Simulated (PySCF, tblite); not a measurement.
# C8H13FO: geometry, infrared bands and NMR shifts

Aim: predict the infrared bands and NMR shifts of C8H13FO (`COC[C@@H]1C[C@H]2C[C@H](F)[C@@H]12`).

The runs use tblite 0.8.0 and PySCF 2.14.0, with density-fitted response routines of our own; the level of theory stands in each step. All values are computed, except where a source is named. Atoms are numbered from 0 throughout.

## (1) Starting geometry

23 atoms, charge 0, multiplicity 1; geometry from: force field or distance geometry start.

Bonds of the start (Å): C0–O1 1.38, O1–C2 1.35, C2–C3 1.52, C3–C4 1.54, C4–C5 1.48, C5–C6 1.50, C6–C7 1.51, C7–F8 1.40, C7–C9 1.48, C9–C3 1.50, C9–C5 1.51, C0–H10 1.11, C0–H11 1.11, C0–H12 1.13, C2–H13 1.11, C2–H14 1.13, C3–H15 1.09, C4–H16 1.12, C4–H17 1.11, C5–H18 1.10, C6–H19 1.09, C6–H20 1.11, C7–H21 1.10, C9–H22 1.10.

## (2) Optimising the geometry with GFN2-xTB

The job: settings as JSON, then the geometry in Å.

```
{"job": {"kind": "relax", "xc": "GFN2-xTB", "basis": "xTB"}, "charge": 0, "multiplicity": 1}
C      3.034900    -0.201700    -0.539000
O      2.467700    -0.038000     0.707400
C      1.391300     0.771900     0.761600
C      0.202800     0.353300    -0.088800
C     -0.890600     1.408300     0.137500
C     -1.854400     0.283800     0.212400
C     -2.083400    -0.456300    -1.072500
C     -1.378200    -1.624500    -0.417600
F     -2.332200    -2.443700     0.191300
C     -0.721600    -0.670800     0.505900
H      3.912400    -0.872800    -0.492700
H      3.322000     0.793600    -0.926900
H      2.231300    -0.656100    -1.190600
H      1.666200     1.792800     0.414100
H      0.959600     0.906200     1.799700
H      0.419700     0.215600    -1.151400
H     -0.996600     2.103500    -0.730000
H     -0.754200     1.902600     1.118400
H     -2.666500     0.324700     0.957800
H     -3.135800    -0.589700    -1.328100
H     -1.472900    -0.097800    -1.933800
H     -0.763400    -2.212400    -1.117000
H     -0.562800    -0.965700     1.551600
```

Launch:

```console
$ OMP_NUM_THREADS=1 python probes_run.py task.json out
```

One launch serves the whole session: the jobs run in the order shown.

Output:

```text
step      E/eV     max force
  0    -884.01320    2.946
  1    -884.38511    0.888
  2    -884.49570    0.666
  3    -884.63219    0.669
  4    -884.70167    0.646
  5    -884.76293    0.495
  6    -884.80575    0.560
  7    -884.83877    0.358
  8    -884.85859    0.331
  9    -884.87490    0.301
 10    -884.89100    0.275
 11    -884.90932    0.329
 12    -884.92750    0.385
 13    -884.94291    0.288
 14    -884.95544    0.254
 15    -884.96682    0.261
 16    -884.97743    0.211
 17    -884.98688    0.267
 18    -884.99534    0.285
 19    -885.00366    0.243
 20    -885.01242    0.219
 21    -885.02096    0.173
 22    -885.02786    0.170
 23    -885.03264    0.148
 24    -885.03640    0.157
 25    -885.04045    0.142
 26    -885.04488    0.150
 27    -885.04936    0.134
 28    -885.05350    0.149
 29    -885.05716    0.117
 30    -885.06016    0.111
 31    -885.06237    0.100
 32    -885.06400    0.089
 33    -885.06534    0.086
 34    -885.06658    0.079
 35    -885.06787    0.085
 36    -885.06941    0.100
 37    -885.07143    0.116
 38    -885.07421    0.140
 39    -885.07792    0.139
 40    -885.08245    0.179
 41    -885.08703    0.208
 42    -885.09064    0.193
 43    -885.09455    0.144
 44    -885.09775    0.112
 45    -885.10009    0.106
 46    -885.10259    0.113
 47    -885.10483    0.105
 48    -885.10686    0.096
 49    -885.10879    0.094
 50    -885.11073    0.103
 51    -885.11232    0.136
 52    -885.11387    0.100
 53    -885.11549    0.078
 54    -885.11847    0.117
 55    -885.12061    0.142
 56    -885.12448    0.129
 57    -885.12740    0.109
 58    -885.12927    0.132
 59    -885.13106    0.106
 60    -885.13255    0.079
 61    -885.13513    0.088
 62    -885.13617    0.089
 63    -885.13846    0.096
 64    -885.14023    0.087
 65    -885.14215    0.090
 66    -885.14349    0.086
 67    -885.14443    0.085
 68    -885.14549    0.083
 69    -885.14676    0.075
 70    -885.14862    0.069
 71    -885.14975    0.069
 72    -885.15094    0.085
 73    -885.15190    0.075
 74    -885.15277    0.049
 75    -885.15337    0.046
 76    -885.15380    0.039
 77    -885.15412    0.041
 78    -885.15439    0.035
 79    -885.15460    0.033
 80    -885.15477    0.029
 81    -885.15488    0.024
 82    -885.15496    0.020
 83    -885.15502    0.018
 84    -885.15510    0.016
 85    -885.15519    0.021
 86    -885.15529    0.019
 87    -885.15537    0.021
 88    -885.15543    0.022
 89    -885.15550    0.021
 90    -885.15558    0.021
 91    -885.15567    0.019
 92    -885.15575    0.014
 93    -885.15580    0.015
 94    -885.15585    0.014
 95    -885.15592    0.016
 96    -885.15601    0.019
 97    -885.15610    0.017
 98    -885.15618    0.019
 99    -885.15627    0.020
100    -885.15638    0.024
101    -885.15651    0.027
102    -885.15666    0.029
103    -885.15684    0.028
104    -885.15706    0.031
105    -885.15734    0.033
106    -885.15764    0.038
107    -885.15794    0.033
108    -885.15821    0.030
109    -885.15843    0.033
110    -885.15860    0.025
111    -885.15870    0.016
112    -885.15875    0.013
113    -885.15878    0.015
114    -885.15882    0.016
115    -885.15887    0.015
116    -885.15891    0.014
117    -885.15896    0.013
118    -885.15900    0.014
119    -885.15906    0.015
120    -885.15912    0.020
121    -885.15920    0.024
122    -885.15928    0.021
123    -885.15936    0.014
124    -885.15942    0.013
125    -885.15946    0.013
126    -885.15949    0.012
127    -885.15952    0.008
```

Hardware: 1 thread of Arm Neoverse V1, shared host.

Along the way: (not every step is listed)

```
step  energy from step 0 (eV)  largest force (eV/Å)
   0                   0.0000                2.9459
   1                  -0.3719                0.8878
   2                  -0.4825                0.6659
   3                  -0.6190                0.6693
   4                  -0.6885                0.6463
   5                  -0.7497                0.4950
   6                  -0.7926                0.5601
   7                  -0.8256                0.3584
   8                  -0.8454                0.3310
  19                  -0.9905                0.2428
  30                  -1.0470                0.1111
  41                  -1.0738                0.2083
  52                  -1.1007                0.0996
  63                  -1.1253                0.0956
  74                  -1.1396                0.0491
  85                  -1.1420                0.0210
  96                  -1.1428                0.0186
 107                  -1.1447                0.0335
 118                  -1.1458                0.0143
 122                  -1.1461                0.0212
 123                  -1.1462                0.0142
 124                  -1.1462                0.0131
 125                  -1.1463                0.0128
 126                  -1.1463                0.0122
 127                  -1.1463                0.0084
```

Close pairs (by a distance rule), those that changed most:

```
  bond  before (Å)  after (Å)  change (Å)
 O1–C2       1.348      1.407      +0.059
 C4–C5       1.483      1.537      +0.054
 C7–C9       1.481      1.534      +0.053
C2–H14       1.132      1.093      -0.039
 C5–C6       1.500      1.536      +0.036
C0–H12       1.130      1.095      -0.035
 C3–C9       1.502      1.537      +0.034
 C5–C9       1.510      1.544      +0.033
```

The next job starts from the end point, and lists it.

## (3) Harmonic vibrations with GFN2-xTB

The job: settings as JSON, then the geometry in Å.

```
{"job": {"kind": "ir", "xc": "GFN2-xTB", "basis": "xTB"}, "charge": 0, "multiplicity": 1}
C      3.186888    -0.387083    -0.144580
O      2.314254    -0.145457     0.930374
C      1.376848     0.881374     0.712560
C      0.250696     0.502547    -0.250680
C     -0.967055     1.447144    -0.189564
C     -1.827885     0.311385     0.385794
C     -2.587525    -0.514025    -0.663387
C     -1.361500    -1.423366    -0.832095
F     -1.612648    -2.736433    -0.513081
C     -0.624820    -0.648720     0.268646
H      3.919537    -1.107345     0.214418
H      3.701343     0.532680    -0.450360
H      2.667984    -0.808781    -1.012124
H      1.881706     1.789980     0.347645
H      0.953145     1.086713     1.699301
H      0.653472     0.344928    -1.253485
H     -1.304781     1.825924    -1.152549
H     -0.829666     2.285597     0.490460
H     -2.343196     0.511351     1.320636
H     -3.431468    -1.062223    -0.250349
H     -2.905454     0.020885    -1.555896
H     -0.885177    -1.435330    -1.817729
H     -0.229449    -1.244759     1.085242
```

Output:

```text
mode    cm-1     km/mol
  1      36.9      1.31
  2      52.7      0.50
  3     102.4      2.74
  4     148.0      2.14
  5     177.6      0.82
  6     211.6      2.06
  7     290.1     12.23
  8     357.4      4.84
  9     368.3      4.67
 10     415.4      2.64
 11     467.8      5.38
 12     509.7      5.11
 13     670.6      2.29
 14     802.5      5.65
 15     842.6      4.19
 16     864.2      3.23
 17     911.3      3.28
 18     928.5      5.78
 19     938.3      1.37
 20     956.3      7.46
 21     977.3     28.46
 22    1029.0     14.72
 23    1054.0     26.81
 24    1065.4      1.54
 25    1072.8      9.43
 26    1096.5      6.88
 27    1111.0     41.30
 28    1112.2     17.93
 29    1128.1     49.06
 30    1133.7      1.72
 31    1141.9     21.33
 32    1165.2      7.12
 33    1173.6      1.05
 34    1191.8      3.70
 35    1196.6     13.57
 36    1222.6      2.94
 37    1233.9      0.61
 38    1244.1      1.24
 39    1258.6      3.84
 40    1267.8      5.67
 41    1281.7      3.07
 42    1310.4     16.59
 43    1319.2     24.93
 44    1342.9     12.56
 45    1406.9      0.57
 46    1450.3      2.21
 47    1458.6      0.08
 48    1473.0      5.14
 49    1474.1      1.53
 50    1489.9      4.07
 51    2850.6     70.30
 52    2900.6     62.27
 53    2923.8     37.64
 54    2928.5     34.27
 55    2952.8     27.24
 56    2968.0     55.62
 57    3000.9     16.65
 58    3007.6      8.78
 59    3011.4     60.42
 60    3016.0     61.12
 61    3027.6     23.43
 62    3028.5     22.14
 63    3033.0     34.07
```

Which atoms move in the most intense modes:

```
cm⁻¹  km/mol                         atoms
1111    41.3             O1 12 %, H19 11 %
1128    49.1     O1 21 %, C2 13 %, C3 12 %
2851    70.3                      H13 93 %
2901    62.3            H11 78 %, H12 14 %
2924    37.6                      H21 92 %
2968    55.6            H14 79 %, H15 12 %
3011    60.4  H20 53 %, H16 21 %, H17 16 %
3016    61.1            H17 45 %, H18 34 %
```

## (4) Chemical shifts: PBE0/pcSseg-1

Settings changed since step 3:

```diff
@@ -1,2 +1,2 @@
-{"job": {"kind": "ir", "xc": "GFN2-xTB", "basis": "xTB"}, "charge": 0, "multiplicity": 1}
+{"job": {"kind": "nmr", "xc": "PBE0", "basis": "pcSseg-1"}, "charge": 0, "multiplicity": 1}
 C      3.186888    -0.387083    -0.144580
```

With the program's defaults for keys left out, this is: GIAO PBE0/pcSseg-1 NMR shielding, non-relativistic, gas phase.

Output:

```text
coarse grid: 18920 points
cycle   1  E = -486.8863153187  dE =  1.458e+00  |g| = 7.040e-01  |ddm| = 4.260e+00
cycle   2  E = -486.8152309616  dE =  7.108e-02  |g| = 9.754e-01  |ddm| = 1.477e+00
cycle   3  E = -486.9802643776  dE = -1.650e-01  |g| = 8.836e-02  |ddm| = 9.280e-01
cycle   4  E = -486.9813763479  dE = -1.112e-03  |g| = 4.518e-02  |ddm| = 9.787e-02
cycle   5  E = -486.9818082134  dE = -4.319e-04  |g| = 7.224e-03  |ddm| = 4.549e-02
cycle   6  E = -486.9818173776  dE = -9.164e-06  |g| = 2.764e-03  |ddm| = 8.162e-03
final grid: 182312 points
cycle   7  E = -487.0637610394  dE = -6.743e-05  |g| = 1.410e-02  |ddm| = 4.990e-02
cycle   8  E = -487.0637162501  dE =  4.479e-05  |g| = 2.082e-02  |ddm| = 2.969e-02
cycle   9  E = -487.0638030421  dE = -8.679e-05  |g| = 1.446e-03  |ddm| = 1.812e-02
cycle  10  E = -487.0638034691  dE = -4.270e-07  |g| = 3.052e-04  |ddm| = 1.705e-03
cycle  11  E = -487.0638034856  dE = -1.655e-08  |g| = 9.203e-05  |ddm| = 3.271e-04
cycle  12  E = -487.0638034873  dE = -1.665e-09  |g| = 3.040e-05  |ddm| = 1.036e-04
cycle  13  E = -487.0638034875  dE = -1.871e-10  |g| = 5.674e-06  |ddm| = 2.693e-05
converged SCF energy = -487.0638034875

GIAO shielding tensors (ppm)
atom      isotropic    diamagn.    paramagn.     s11        s22        s33       span
  0 C      128.294     244.468    -116.174     92.500    109.551    182.830     90.330
  1 O      315.925     395.286     -79.361    292.107    310.275    345.392     53.285
  2 C      107.207     244.038    -136.831     72.744     92.068    156.810     84.066
  3 C      154.628     249.159     -94.531    140.921    151.890    171.073     30.152
  4 C      156.919     250.072     -93.154    141.784    156.962    172.010     30.226
  5 C      160.676     253.288     -92.612    146.567    155.754    179.708     33.141
  6 C      146.572     255.155    -108.583    134.528    137.951    167.236     32.707
  7 C       89.314     246.392    -157.077     54.637     71.341    141.965     87.329
  8 F      362.249     470.406    -108.157    329.003    371.658    386.085     57.082
  9 C      140.912     244.604    -103.692    127.102    140.290    155.344     28.242
 10 H       27.934      27.772       0.162     24.039     25.287     34.475     10.436
 11 H       28.792      28.140       0.652     25.082     26.262     35.033      9.951
 12 H       28.239      30.859      -2.620     23.358     27.652     33.705     10.347
 13 H       28.265      30.919      -2.654     23.828     28.947     32.020      8.192
 14 H       28.028      31.168      -3.140     23.403     28.836     31.845      8.443
 15 H       29.376      33.411      -4.034     24.749     30.203     33.177      8.428
 16 H       29.973      31.176      -1.203     26.792     27.619     35.507      8.715
 17 H       30.030      31.728      -1.699     26.528     28.442     35.120      8.592
 18 H       29.284      32.598      -3.314     24.502     28.550     34.798     10.296
 19 H       28.975      29.879      -0.904     26.206     26.783     33.936      7.730
 20 H       29.384      30.199      -0.815     26.381     27.179     34.592      8.211
 21 H       26.523      30.632      -4.109     22.914     27.431     29.225      6.312
 22 H       28.917      32.342      -3.425     25.212     30.048     31.490      6.278
```

Wall time 71 s (1 thread of Arm Neoverse V1, shared host); peak memory 1.1 GiB.

The references, computed at this level on geometries of the same kind, shield at (ppm): 1H TMS 31.72, 13C TMS 186.9, 19F CFCl3 170.9, 17O H2O 336.1. Their shielding less the atom's gives the shift. The references are single molecules in the gas phase, so shifts against H2O, NH3 or PH3 are not on the usual liquid scales. Atoms listed in one row are averaged.

```csv
atoms,environment,σ (ppm),δ (ppm),δ scaled to CDCl3
C7,sp3 CH bonded to F,89.3,97.6,93.4
C2,sp3 CH2 bonded to O,107.2,79.7,75.9
C0,methyl carbon bonded to O,128.3,58.6,55.3
C9,sp3 CH in a ring,140.9,46.0,43.0
C6,sp3 CH2 in a ring,146.6,40.4,37.5
C3,sp3 CH in a ring,154.6,32.3,29.6
C4,sp3 CH2 in a ring,156.9,30.0,27.4
C5,sp3 CH in a ring,160.7,26.2,23.7
H21,hydrogen on an sp3 CH bonded to F,26.52,5.19,5.00
H14,hydrogen on an sp3 CH2 bonded to O,28.03,3.69,3.58
H13,hydrogen on an sp3 CH2 bonded to O,28.26,3.45,3.36
"H10, H11, H12",hydrogen on a methyl carbon bonded to O,28.32,3.40,3.31
H22,hydrogen on an sp3 CH in a ring,28.92,2.80,2.75
H19,hydrogen on an sp3 CH2 in a ring,28.97,2.74,2.69
H18,hydrogen on an sp3 CH in a ring,29.28,2.43,2.40
H15,hydrogen on an sp3 CH in a ring,29.38,2.34,2.31
H20,hydrogen on an sp3 CH2 in a ring,29.38,2.33,2.30
H16,hydrogen on an sp3 CH2 in a ring,29.97,1.74,1.75
H17,hydrogen on an sp3 CH2 in a ring,30.03,1.69,1.70
O1,ether oxygen,315.9,20.2,–
F8,fluorine on an sp3 carbon,362.2,-191.3,–
```

The scaled column applies a straight-line fit of computed shieldings to shifts measured in CDCl3, and one for carbons that bear F (root-mean-square error 0.16 ppm for H, 1.9 ppm for C).

The run also stored atomic charges by several schemes (e):

| atoms | Mulliken | IAO | Hirshfeld | ESP fit |
| --- | --- | --- | --- | --- |
| C0 | -0.03 | -0.20 | -0.04 | -0.11 |
| O1 | -0.51 | -0.39 | -0.14 | -0.31 |
| C2 | 0.17 | -0.05 | 0.00 | -0.15 |
| C3 | -0.33 | -0.13 | -0.03 | 0.19 |
| C4 | -0.05 | -0.27 | -0.07 | -0.50 |
| C5 | -0.29 | -0.12 | -0.03 | 0.34 |
| C6 | -0.11 | -0.29 | -0.08 | -0.51 |
| C7 | 0.26 | 0.18 | 0.06 | 0.43 |
| F8 | -0.33 | -0.32 | -0.13 | -0.30 |
| C9 | -0.18 | -0.14 | -0.04 | -0.24 |

Mayer bond orders: C0–O1 0.94, O1–C2 0.94, C2–C3 0.99, C3–C4 1.01, C4–C5 1.01, C5–C6 1.02, C6–C7 1.04, C7–F8 0.86, C7–C9 0.98, C9–C3 0.93, C9–C5 0.96.

Ring of atoms C3, C4, C5, C9: NICS(0) 0.2, NICS(1) -0.1, NICS(1)zz 4.4 ppm.

Ring of atoms C5, C6, C7, C9: NICS(0) 2.0, NICS(1) 0.4, NICS(1)zz 4.6 ppm.

Orbitals, density, ELF and potential are computed afterwards from the orbital file.

Frontier orbitals at PBE0/pcSseg-1, with the share of their density that lies nearest to each atom:

```csv
orbital,energy (eV),lies on
HOMO,-7.34,"O1 53 %; C3 9 %; H12, H13 about 6 % each"
LUMO,1.23,"H12, H15, H21 about 14 % each"
```

ELF in a plane through or near 7 of the atoms.

Ten even steps from '0' (0.00) to '9' (1.00):
```
0000000000000000000000000000
0000000000000000000000000000
0000000000000000000000000000
0000000000000178400000000000
0000000023100799920000000000
0000000499600699830000000000
0000000799930287541000000000
0000000189944571373100000000
0000351027677496774310000000
0002898400364652137653100000
0000589541025663114436310000
0000153276001125549556520000
0001576699200016338633300000
0001684489400015643100000000
0000120024000000122200000000
0000000000000000034300000000
0000000000000000022100000000
0000000000000000000000000000
0000000000000000000000000000
0000000000000000000000000000
```
The map spans 12.8 Å across and 10.2 Å up, centred on the molecule. Atoms in the plane (x, y in Å): C0 (-3.1, -0.7), C3 (-0.3, 0.4), C4 (0.8, 1.4), C6 (2.7, -0.4), C7 (1.5, -1.4), H13 (-2.1, 1.6), H17 (0.6, 2.4).

log10 of the density (e/Å³) in the same plane.

Ten even steps from ' ' (-4.0) to '@' (1.6):
```
                                                        
                                                        
                        ....::::::..                    
                ........::--====----..                  
            ..::----------==****++==--::..              
          ..::--==++======++####**++----::..            
        ..::--==++****++++++######**====--::..          
      ..::----==**####******##%%####++++==--::..        
    ..::--======++**################**++++==--::..      
    ::--==++****++++****##@@##******####**++==--::..    
    ::--++**####****++++**##********##@@##**++--::..    
    ::--++**##@@##**++==++++****##########**++--::..    
    ::--++**######**========++**##@@##****++==--::..    
    ..--==++++++**++==--::--++**####**++==----::..      
      ::------======--::..::==++++****++==::..          
      ....::::::::::........--==++++++++--::            
              ....          ..::--====--::              
                                ..::::..                
                                                        
                                                        
```
The map spans 12.8 Å across and 10.2 Å up, centred on the molecule. Atoms in the plane (x, y in Å): C0 (-3.1, -0.7), C3 (-0.3, 0.4), C4 (0.8, 1.4), C6 (2.7, -0.4), C7 (1.5, -1.4), H13 (-2.1, 1.6), H17 (0.6, 2.4).

On the surface of density 0.002 e/bohr³ the electrostatic potential runs from -1.41 V near O1 to 0.78 V near H21.

## (5) Results

| quantity | value |
| --- | --- |
| strongest single infrared mode (GFN2-xTB) | 2851 cm⁻¹, 70 km/mol |
| zero-point energy (GFN2-xTB) | 122.3 kcal/mol |
| 13C shifts against TMS (PBE0/pcSseg-1) | 97.6, 79.7, 58.6, 46.0, 40.4, 32.3, 30.0, 26.2 ppm |
| 1H shifts against TMS (PBE0/pcSseg-1) | 5.19, 3.69, 3.45, 3.40, 2.80, 2.74, 2.43, 2.34, 2.33, 1.74, 1.69 ppm |
| 17O shifts against H2O (PBE0/pcSseg-1) | 20.2 ppm |
| 19F shifts against CFCl3 (PBE0/pcSseg-1) | -191.3 ppm |
| surface potential, least and greatest | -1.41 V and 0.78 V |

In words: The optimisation took 127 steps and gained 1.146 eV; among the bonded pairs, O1–C2 changed most, from 1.348 to 1.407 Å. No mode is imaginary among the 63: a minimum at this level. The strongest single mode, at 2851 cm⁻¹, moves mainly H13. GFN2-xTB is a fitted tight-binding method: band positions and strengths are rough. Its intensities can rank the bands wrongly. The most deshielded carbon is C7 (sp3 CH bonded to F), at 97.6 ppm: deshielded by the electronegative neighbour. H21 (hydrogen on an sp3 CH bonded to F) lies farthest downfield among hydrogen, at 5.19 ppm; its carbon carries F, an electronegative neighbour.
